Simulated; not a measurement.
# CaCo2As2: the cost of one run

Program: an electronic-structure code. Level of theory: DFT PBE, scalar-relativistic, plane waves, PAW. These are calculated values, not measurements.

## 1. The system as given

It takes space group I4/mmm (No. 139, tetragonal). Conventional cell: a = 4.002 Å, b = 4.002 Å, c = 10.307 Å, α = 90.00°, β = 90.00°, γ = 90.00°. Ca (site symmetry 4/mmm) is surrounded by 8 As at 3.15 Å and 8 Co at 3.26 Å. Co (site symmetry -4m2) is surrounded by 4 As at 2.32 Å. As (site symmetry 4mm) is surrounded by 4 Co at 2.32 Å and 1 As at 2.79 Å and 4 Ca at 3.15 Å.

As a file:

```
Ca Co As
1.0
    -2.00115    2.00115    5.15335
     2.00115   -2.00115    5.15335
     2.00115    2.00115   -5.15335
Ca Co As
1 2 2
Cartesian
  0.0000 0.0000 0.0000
  0.0000 2.0011 2.5767
  2.0011 0.0000 2.5767
  0.0000 0.0000 3.7601
  0.0000 0.0000 6.5466
```

An earlier run at PBE left this cell at 16.510 Å³/atom and 0.00 GPa (6×6×6 mesh).

## 2. Antiferromagnetic, in the primitive chemical cell

Contents of input.yaml:

```yaml
crystal:
  lattice:
    - [-2.0011470903, 2.0011470903, 5.1533512275]
    - [2.0011470903, -2.0011470903, 5.1533512275]
    - [2.0011470903, 2.0011470903, -5.1533512275]
  atoms:
    - { symbol: Ca, position: [0.0, 0.0, 0.0] }
    - { symbol: Co, position: [0.75, 0.25, 0.5], spin: 1.5 }
    - { symbol: Co, position: [0.25, 0.75, 0.5], spin: -1.5 }
    - { symbol: As, position: [0.3648163232, 0.3648163232, 0.0] }
    - { symbol: As, position: [0.6351836768, 0.6351836768, 0.0] }
basis:
  ecutwfc: 300
  ecutrho_ratio: 4
kpoints:
  mp_grid: { grid: [6, 6, 6] }
hamiltonian:
  xc: pbe
scf:
  occupations: { method: gaussian, width: 0.05 }
  lower_state_search: "off"
output:
  forces: true
  stress: true
  eigenvalues: true
  populations: true
magnetization:
  spin_polarized: true
```

The run is started by

```sh
> dft run input.yaml --threads 1 --pin off --max-ram 2560MiB --backend cpu --events-out ev --progress --plain --runs-dir out
```

What time and memory should one allow on 1 thread of Arm Neoverse V2, shared host?

About 38 s, with a peak of 0.39 GiB.
